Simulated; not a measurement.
# Sc2Br: one candidate of a structure search, part 4 of 4

Where does this trial cell of Sc2Br go when cell and atoms are let free?

DFT PBE, scalar-relativistic, plane waves, PAW.

**7. The same system, input altered**

Input file input.yaml:

```yaml
crystal:
  lattice:
    - [5.184439884, 0.0, 0.0]
    - [-2.592219942, 4.4898566439, 0.0]
    - [0.0, 0.0, 25.98008448]
  atoms:
    - { symbol: Sc, position: [0.3333333333, 0.6666666667, 0.2897483986], spin: 1.33 }
    - { symbol: Sc, position: [0.6666666667, 0.3333333333, 0.2897483986], spin: 1.33 }
    - { symbol: Br, position: [0.0, 0.0, 0.3233093079] }
  periodic: [true, true, false]
basis:
  ecutwfc: 420
kpoints:
  mp_grid: { grid: [12, 12, 1] }
hamiltonian:
  xc: pbe
scf:
  occupations: { method: gaussian, width: 0.1 }
  convergence: { dr2_threshold: 1.0e-14 }
  max_iter: 50
output:
  forces: true
  eigenvalues: true
  stress: true
magnetization:
  spin_polarized: true
```

Started as:

```bash
$ dft run input.yaml --threads 1 --pin off --max-ram 2048MiB --backend cpu --events-out ev --progress --plain --runs-dir out
```

Output (excerpt; [...] marks lines left out):

```text
Warning: where an SCF of this run starts from atoms to list the orders of its open shells, Sc (sites 0, 1, from 0) starts with 1.00 μB on its 3d shell, in the place of the 1.33 μB that the deck gives it: its open shells can hold no more by Hund's first rule. To start from spheres of the [...]
Warning: RAYON_NUM_THREADS=1 ignored (pool sized by the plan → 1); use --threads N
[...]
Pseudopotentials: kind: paw
Pseudopotential: Sc, paw, valence charge 11, recommended cutoff 420 eV (normal), Sc.paw
Pseudopotential: Br, paw, valence charge 7, recommended cutoff 420 eV (normal), Br.paw
[...]
Free energy (F): -7052.732959 eV
[...]
E sigma→0 (E₀):  -7052.720287 eV
Entropy (-TS):   -0.025344 eV (-8.448 meV/atom)
Fermi energy:    -3.247982 eV
[...]
--- Forces (eV/Å), atoms counted from 1 ---
  atom   1  Sc    -0.00000000     0.00000000    -0.00012444
  atom   2  Sc     0.00000000    -0.00000000    -0.00012444
  atom   3  Br    -0.00000000     0.00000000     0.00024885
[...]
--- 2D stress c σ (N/m, compression-positive) ---
        0.007218      -0.000000       0.000000
       -0.000000       0.007218       0.000000
        0.000000       0.000000       0.000000
  P = ½ c Tr σ = 0.0072 N/m
--- Band table (eV; the first three rows and the last of 38) ---
[... band rows left out ...]
[...]
```

Wall time 93 s (1 thread of Arm Neoverse V2, shared host); peak memory 0.88 GiB.

**8. A look at that input**

The program finished normally, with warnings (given moment on shells). Its log warns: «where an SCF of this run starts from atoms to list the orders of its open shells, Sc (sites 0, 1, from 0) starts with 1.00 μB on its 3d shell ...»

In the input, scf.convergence.dr2_threshold is 1.0e-14. What could go wrong: threshold needlessly tight. Here it did no harm, as the sound run's energy shows (within 1 meV an atom).

The way back: delete scf.convergence.dr2_threshold (the default then holds).

```tsv
run	ending	energy change	gap (eV)	abs. moment (μB)	force (eV/Å)	cycles	time
step 6	converged	0	0.00	4.34	0.00	-	5.2 min
altered	converged	0.0 meV/atom	0.00	4.34	0.00	24	93 s
```

Same state: the changed convergence setting leaves the energy within 0.5 meV/atom.

**9. Summary of results**

This closing draws on all 4 parts. Changes of volume or cell count from the first structure of part 1.

| quantity | value |
| --- | --- |
| symmetry at the end (tolerance 0.05 Å) | layer group p6mm (No. 77) |
| relaxed cell | a = 5.184 Å, b = 5.184 Å, γ = 120.0° |
| area | 7.76 Å²/atom |
| thickness between outermost nuclei | 0.87 Å |
| energy over the elements | +0.69 eV/atom |
| gap on the mesh | none (metal) |
| total moment | 4.34 μB/cell |

**Reading.** The layer group p6mm (No. 77) is kept, and the area per atom shrinks by 19.0 % from the first guess. The formation energy is positive, so the separate elements lie lower. No finished test with a distortion of lower symmetry is shown, so the end may be a saddle point. Other magnetic orders were not searched.
